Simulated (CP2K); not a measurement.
# AlPNH4OF (SMILES [NH2][Al]([F])[PH]O) at PM3

Aim: the energy change on altering one bond length of AlPNH4OF at PM3, from 2 runs. 

The results are computed with CP2K 2026.2.

2 further runs of the same task are left out: 2 that didn't finish. Runs told in other sessions of the task aren't counted.

## (1) The molecule

The species is AlPNH4OF (9 atoms), meant as a singlet with charge 0. SMILES: `[NH2][Al]([F])[PH]O`. The shape is that of a PBE0-D4/def2-TZVP optimisation. This is one conformer, not always the lowest.

Bond lengths: N1–Al2 1.755 Å, Al2–F3 1.652 Å, Al2–P4 2.334 Å, P4–O5 1.677 Å, N1–H6 1.007 Å, N1–H7 1.006 Å, P4–H8 1.430 Å, O5–H9 0.960 Å. Angles: N1–Al2–F3 119.8°, N1–Al2–P4 121.0°, F3–Al2–P4 119.0°, Al2–P4–O5 96.2°, Al2–N1–H6 122.5°, Al2–N1–H7 126.3°, Al2–P4–H8 92.8°, O5–P4–H8 100.3°, P4–O5–H9 109.0°, H6–N1–H7 111.1°.

## (2) The energy at PM3

molecule.xyz reads:

```xyz
9

N      1.489200     1.004600    -0.185800
Al     0.882400    -0.572900     0.285200
F      1.905300    -1.677400     0.966000
P     -1.322700    -1.196100    -0.158400
O     -1.889900     0.351100    -0.471500
H      0.893900     1.722700    -0.565900
H      2.431700     1.338900    -0.072400
H     -1.643200    -1.310200     1.230300
H     -2.658100     0.293000    -1.044600
```

run.inp reads:

```
&GLOBAL
  PROJECT run
  RUN_TYPE ENERGY
  PRINT_LEVEL MEDIUM
&END GLOBAL

&FORCE_EVAL
  METHOD Quickstep
  &DFT
    &QS
      METHOD PM3
      EPS_DEFAULT 1.0E-10
      &SE
        &COULOMB
          CUTOFF [angstrom] 50
          RC_RANGE [angstrom] 0
        &END COULOMB
        &EXCHANGE
          CUTOFF [angstrom] 50
          RC_RANGE [angstrom] 0
        &END EXCHANGE
      &END SE
    &END QS
    &POISSON
      PERIODIC NONE
      POISSON_SOLVER ANALYTIC
    &END POISSON
    &SCF
      SCF_GUESS ATOMIC
      EPS_SCF 1.0E-06
      MAX_SCF 40
      &OT
        MINIMIZER DIIS
        PRECONDITIONER FULL_ALL
      &END OT
      &OUTER_SCF
        EPS_SCF 1.0E-06
        MAX_SCF 5
      &END OUTER_SCF
    &END SCF
    &PRINT
      &MOMENTS
        PERIODIC F
        REFERENCE COM
        MAX_MOMENT 1
      &END MOMENTS
      &MO_CUBES
        NLUMO 1
        NHOMO -1
        WRITE_CUBE F
      &END MO_CUBES
      &HIRSHFELD OFF
      &END HIRSHFELD
    &END PRINT
  &END DFT
  &SUBSYS
    &CELL
      ABC 21.1 19.4 18.3
      PERIODIC NONE
    &END CELL
    &TOPOLOGY
      COORD_FILE_NAME molecule.xyz
      COORD_FILE_FORMAT XYZ
      &CENTER_COORDINATES
      &END CENTER_COORDINATES
    &END TOPOLOGY
  &END SUBSYS
&END FORCE_EVAL
```

Command:

```
$ OMP_NUM_THREADS=1 cp2k.psmp -i run.inp -o run.out
```

Output:

```text
CP2K| version string:                                       CP2K version 2026.2
[...]
 GLOBAL| Method name                                                        CP2K
[...]
 GLOBAL| Run type                                                         ENERGY
[...]
                             - Atoms:                                          9
[...]
                             - Spherical basis functions:                     24
[...]
 Number of electrons:                                                         30
[...]
     1 OT DIIS     0.15E+00    0.0     0.32435295       -37.2241402638 -3.72E+01
[...]
    10 OT DIIS     0.15E+00    0.0     0.00000087       -41.6211745973 -1.20E-10
  *** SCF run converged in    10 steps ***
  Core-core repulsion energy [eV]:                           1753.93280704727999
  Core Hamiltonian energy [eV]:                             -1871.79820344009886
  Two-electron integral energy [eV]:                        -2029.40872426846681
  Electronic energy [eV]:                                   -2886.50256557433204
  Total energy [eV]:                                        -1132.56975852705227
  Atomic reference energy [eV]:                              1125.65384872566665
  Heat of formation [kcal/mol]:                              -159.48468141189466
[...]
 SE_DIPOLE| Moment [Debye]         -1.07223155      -2.56765064       0.66706160
 SE_DIPOLE| Derivative [a.u.]       0.00000000       0.00000000       0.00000000
 *** WARNING in qs_scf_post_se.F:140 :: Printing of MO cube files not ***
 *** implemented for Semi-Empirical method.                           ***
 ENERGY| Total FORCE_EVAL ( QS ) energy [hartree]            -41.621174597269572
[...]
```

Wall time 0.48 s (1 thread of Arm Neoverse V2, shared host).

## (3) The distorted shape, same level

molecule.xyz reads:

```xyz
9

N      1.585351     1.038830    -0.602416
Al     0.978551    -0.538670    -0.131416
F      2.001451    -1.643170     0.549384
P     -1.226549    -1.161870    -0.575016
O     -1.793749     0.385330    -0.888116
H      0.990051     1.756930    -0.982516
H      2.527851     1.373130    -0.489016
H     -1.643200    -1.310200     1.230300
H     -2.561949     0.327230    -1.461216
```

mol.inp reads:

```
&GLOBAL
    PROJECT_NAME mol
    RUN_TYPE ENERGY
    PRINT_LEVEL MEDIUM
&END
&FORCE_EVAL
    METHOD Quickstep
    &DFT
        CHARGE 0
        MULTIPLICITY 1
        ! Quickstep
        &QS
            METHOD PM3
            EPS_DEFAULT 1.0E-10
            &SE
                &COULOMB
                    CUTOFF [angstrom] 50
                    RC_RANGE [angstrom] 0
                &END
                &EXCHANGE
                    CUTOFF [angstrom] 50
                    RC_RANGE [angstrom] 0
                &END
            &END
        &END
        &POISSON
            PERIODIC NONE
            POISSON_SOLVER ANALYTIC
        &END
        &SCF
            SCF_GUESS ATOMIC
            EPS_SCF 1.0E-06
            MAX_SCF 40
            &OT ON
                MINIMIZER DIIS
                PRECONDITIONER FULL_ALL
            &END
            &OUTER_SCF
                EPS_SCF 1.0E-06
                MAX_SCF 5
            &END
        &END
        &PRINT
            &MOMENTS
                PERIODIC F
                REFERENCE COM
                MAX_MOMENT 1
            &END
            &MO_CUBES
                NLUMO 1
                NHOMO -1
                WRITE_CUBE F
            &END
            &HIRSHFELD OFF
            &END
        &END
    &END
    &SUBSYS
        ! box in angstrom
        &CELL
            ABC [angstrom] 21.1 19.4 18.7
            PERIODIC NONE
        &END
        &TOPOLOGY
            COORD_FILE_NAME molecule.xyz
            COORD_FILE_FORMAT XYZ
            &CENTER_COORDINATES
            &END
        &END
    &END
&END
```

Command:

```
$ OMP_NUM_THREADS=1 cp2k.psmp mol.inp > mol.out
```

Output:

```text
CP2K| version string:                                       CP2K version 2026.2
[...]
 GLOBAL| Method name                                                        CP2K
[...]
 GLOBAL| Run type                                                         ENERGY
[...]
                             - Atoms:                                          9
[...]
                             - Spherical basis functions:                     24
[...]
 Number of electrons:                                                         30
[...]
     1 OT DIIS     0.15E+00    0.0     0.32040121       -37.2584080343 -3.73E+01
[...]
     9 OT DIIS     0.15E+00    0.0     0.00000089       -41.5778424010 -2.85E-10
  *** SCF run converged in     9 steps ***
  Core-core repulsion energy [eV]:                           1740.69537097196621
  Core Hamiltonian energy [eV]:                             -1869.78444272825027
  Two-electron integral energy [eV]:                        -2004.60311548966502
  Electronic energy [eV]:                                   -2872.08600047308255
  Total energy [eV]:                                        -1131.39062950111656
  Atomic reference energy [eV]:                              1125.65384872566665
  Heat of formation [kcal/mol]:                              -132.29331795496003
[...]
 SE_DIPOLE| Moment [Debye]         -1.45412330      -2.80974976       1.01331390
 SE_DIPOLE| Derivative [a.u.]       0.00000000       0.00000000       0.00000000
 *** WARNING in qs_scf_post_se.F:140 :: Printing of MO cube files not ***
 *** implemented for Semi-Empirical method.                           ***
 ENERGY| Total FORCE_EVAL ( QS ) energy [hartree]            -41.577842401003799
[...]
```

It took 0.48 s on 1 thread of Arm Neoverse V2, shared host.

## (4) Results

Level: PM3.

| quantity | value |
| --- | --- |
| first shape: total energy | -41.62117 Eh |
| first shape: dipole moment | 2.86 D |
| first shape: heat of formation | -159.5 kcal/mol |
| distorted shape: total energy | -41.57784 Eh |
| distorted shape: dipole moment | 3.32 D |
| distorted shape: heat of formation | -132.3 kcal/mol |
| energy change with the P4–H8 bond stretched from 1.430 to 1.859 Å | 1.179 eV |

**Reading.** With the P4–H8 bond stretched from 1.430 to 1.859 Å the energy rises by 1.18 eV (27 kcal/mol). The first shape isn't relaxed at this level, so the change isn't measured from a minimum.
